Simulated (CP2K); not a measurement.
**PM6 run of AlBNH4F (SMILES [NH2][AlH][BH]F)**

Aim: the vertical electron affinity of AlBNH4F at PM6, from 2 runs. 

The results are computed with CP2K 2026.2.

1 further run of the same task is left out (set aside as unsound or not needed). Runs told in other sessions of the task aren't counted.

### 1 The molecule

The species is AlBNH4F (8 atoms), meant as a singlet with charge 0. As SMILES, `[NH2][AlH][BH]F`. The shape is that of a PBE0-D4/def2-TZVP optimisation. This is one conformer, not always the lowest.

Bond lengths: N1–Al2 1.770 Å, Al2–B3 2.169 Å, B3–F4 1.330 Å, N1–H5 1.008 Å, N1–H6 1.008 Å, Al2–H7 1.590 Å, B3–H8 1.208 Å. Angles: N1–Al2–B3 116.8°, Al2–B3–F4 118.5°, N1–Al2–H7 116.9°, B3–Al2–H7 126.3°, Al2–N1–H5 125.6°, Al2–N1–H6 124.3°, Al2–B3–H8 127.4°, F4–B3–H8 114.1°, H5–N1–H6 110.2°.

### 2 The energy at PM6

Contents of molecule.xyz:

```xyz
8

N     -1.034900     1.238000     0.178100
Al     0.358400     0.247200     0.637000
B      0.824000    -1.438600    -0.645900
F      0.022100    -1.693000    -1.675500
H     -1.365500     2.050100     0.674400
H     -1.614500     1.063500    -0.627700
H      1.149400     0.679500     1.946200
H      1.753200    -2.203800    -0.542400
```

Contents of gas.inp:

```
&FORCE_EVAL
   METHOD QUICKSTEP
   &DFT
      CHARGE 0
      MULTIPLICITY 1
      &QS
         METHOD PM6
         EPS_DEFAULT 1.0E-10
         &SE
            &COULOMB
               CUTOFF [angstrom] 50
               RC_RANGE [angstrom] 0
            &END COULOMB
            &EXCHANGE
               CUTOFF [angstrom] 50
               RC_RANGE [angstrom] 0
            &END EXCHANGE
         &END SE
      &END QS
      &POISSON
         PERIODIC NONE
         POISSON_SOLVER ANALYTIC
      &END POISSON
      &SCF
         SCF_GUESS ATOMIC
         EPS_SCF 1.0E-06
         MAX_SCF 80
         ADDED_MOS 4
         &DIAGONALIZATION
            ALGORITHM STANDARD
         &END DIAGONALIZATION
         &MIXING
            METHOD DIRECT_P_MIXING
            ALPHA 0.4
         &END MIXING
      &END SCF
      &PRINT
         &MOMENTS
            PERIODIC F
            REFERENCE COM
            MAX_MOMENT 1
         &END MOMENTS
         &MO ON
            ENERGIES T
            OCCUPATION_NUMBERS T
            NDIGITS 6
            &EACH
               QS_SCF 0
            &END EACH
            ADD_LAST NUMERIC
         &END MO
         &HIRSHFELD OFF
         &END HIRSHFELD
      &END PRINT
   &END DFT
   &SUBSYS
      &CELL
         ABC [angstrom] 13.4 14.3 13.6
         PERIODIC NONE
      &END CELL
      &TOPOLOGY
         COORD_FILE_NAME molecule.xyz
         COORD_FILE_FORMAT XYZ
         &CENTER_COORDINATES
         &END CENTER_COORDINATES
      &END TOPOLOGY
   &END SUBSYS
&END FORCE_EVAL

&GLOBAL
   PROJECT gas
   RUN_TYPE ENERGY
   PRINT_LEVEL MEDIUM
&END GLOBAL
```

Command:

```sh
$ OMP_NUM_THREADS=1 cp2k.psmp gas.inp > gas.out
```

The program printed:

```text
CP2K| version string:                                       CP2K version 2026.2
[...]
 GLOBAL| Method name                                                        CP2K
[...]
 GLOBAL| Run type                                                         ENERGY
[...]
                             - Atoms:                                          8
[...]
                             - Spherical basis functions:                     25
[...]
 Number of electrons:                                                         22
[...]
     1 P_Mix/Diag. 0.40E+00    0.0     0.64564764       -24.8535074480 -2.49E+01
[...]
    15 DIIS/Diag.  0.43E-06    0.0     0.00000076       -29.8167504366 -2.06E-10
  *** SCF run converged in    15 steps ***
  Core-core repulsion energy [eV]:                            996.48274304450558
  Core Hamiltonian energy [eV]:                             -1339.64285960827328
  Two-electron integral energy [eV]:                         -936.38984984227238
  Electronic energy [eV]:                                   -1807.83778452940942
  Total energy [eV]:                                         -811.35504148490395
  Atomic reference energy [eV]:                               809.78380712722583
  Heat of formation [kcal/mol]:                               -36.23352793113465
[...]
 SE_DIPOLE| Moment [Debye]          0.13016560      -0.96150095      -0.78257439
 SE_DIPOLE| Derivative [a.u.]       0.00000000       0.00000000       0.00000000
 ENERGY| Total FORCE_EVAL ( QS ) energy [hartree]            -29.816750436579376
[...]
```

It took 0.28 s on 1 thread of Arm Neoverse V1, shared host.

### 3 The doublet anion

molecule.xyz is that of step 2.

Contents of calc.inp:

```
&FORCE_EVAL
   METHOD QS
   &DFT
      CHARGE -1
      MULTIPLICITY 2
      UKS T
      &QS
         METHOD PM6
         EPS_DEFAULT 1.0E-10
         &SE
            &COULOMB
               CUTOFF [angstrom] 50
               RC_RANGE [angstrom] 0
            &END
            &EXCHANGE
               CUTOFF [angstrom] 50
               RC_RANGE [angstrom] 0
            &END
         &END
      &END
      &POISSON
         PERIODIC NONE
         POISSON_SOLVER ANALYTIC
      &END
      # SCF settings
      &SCF
         SCF_GUESS ATOMIC
         EPS_SCF 1.0E-06
         MAX_SCF 80
         ADDED_MOS 4
         &DIAGONALIZATION
            ALGORITHM STANDARD
         &END
         &MIXING
            METHOD DIRECT_P_MIXING
            ALPHA 0.4
         &END
      &END
      # extra output
      &PRINT
         &MOMENTS
            PERIODIC F
            REFERENCE COM
            MAX_MOMENT 1
         &END
         &MO ON
            ENERGIES T
            OCCUPATION_NUMBERS T
            NDIGITS 6
            &EACH
               QS_SCF 0
            &END
            ADD_LAST NUMERIC
         &END
         &HIRSHFELD OFF
         &END
      &END
   &END
   &SUBSYS
      &CELL
         ABC [angstrom] 13.4 14.3 13.6
         PERIODIC NONE
      &END
      &TOPOLOGY
         COORD_FILE_NAME molecule.xyz
         COORD_FILE_FORMAT XYZ
         &CENTER_COORDINATES
         &END
      &END
   &END
&END

&GLOBAL
   PROJECT calc
   RUN_TYPE ENERGY
   PRINT_LEVEL MEDIUM
&END
```

Command:

```sh
$ OMP_NUM_THREADS=1 cp2k.psmp calc.inp > calc.out
```

The program printed:

```text
CP2K| version string:                                       CP2K version 2026.2
[...]
 GLOBAL| Method name                                                        CP2K
[...]
 GLOBAL| Run type                                                         ENERGY
[...]
                             - Atoms:                                          8
[...]
                             - Spherical basis functions:                     25
[...]
 Number of electrons:                                                         12
[...]
     1 P_Mix/Diag. 0.40E+00    0.0     0.41457743       -24.0782081251 -2.41E+01
[...]
    20 DIIS/Diag.  0.19E-06    0.0     0.00000089       -29.8241486663 -5.39E-12
  *** SCF run converged in    20 steps ***
  Core-core repulsion energy [eV]:                            996.48274304450558
  Core Hamiltonian energy [eV]:                             -1358.58860106981865
  Two-electron integral energy [eV]:                         -898.90099905617353
  Electronic energy [eV]:                                   -1808.03910059790542
  Total energy [eV]:                                         -811.55635755339983
  Atomic reference energy [eV]:                               809.78380712722583
  Heat of formation [kcal/mol]:                               -40.87598712583586
[...]
 SE_DIPOLE| Moment [Debye]          2.69758875      -4.12411856      -1.44914935
 SE_DIPOLE| Derivative [a.u.]       0.00000000       0.00000000       0.00000000
 ENERGY| Total FORCE_EVAL ( QS ) energy [hartree]            -29.824148666289307
[...]
```

It took 0.34 s on 1 thread of Arm Neoverse V1, shared host.

### 4 Outcome

Level: PM6.

```
                                         quantity           value
                    singlet AlBNH4F: total energy    -29.81675 Eh
                   singlet AlBNH4F: dipole moment          1.25 D
                     singlet AlBNH4F: HOMO energy        -9.57 eV
                     singlet AlBNH4F: LUMO energy        -0.02 eV
                   singlet AlBNH4F: HOMO–LUMO gap         9.55 eV
               singlet AlBNH4F: heat of formation  -36.2 kcal/mol
                      doublet anion: total energy    -29.82415 Eh
doublet anion: HOMO energy (highest over α and β)        -0.39 eV
 doublet anion: LUMO energy (lowest over α and β)         6.08 eV
                 doublet anion: heat of formation  -40.9 kcal/mol
vertical electron affinity (to the doublet anion)        0.201 eV
```

**Reading.** At fixed nuclei the extra electron is bound by 0.20 eV (4.6 kcal/mol). A minimal valence basis can't be trusted even for the sign of an electron affinity.
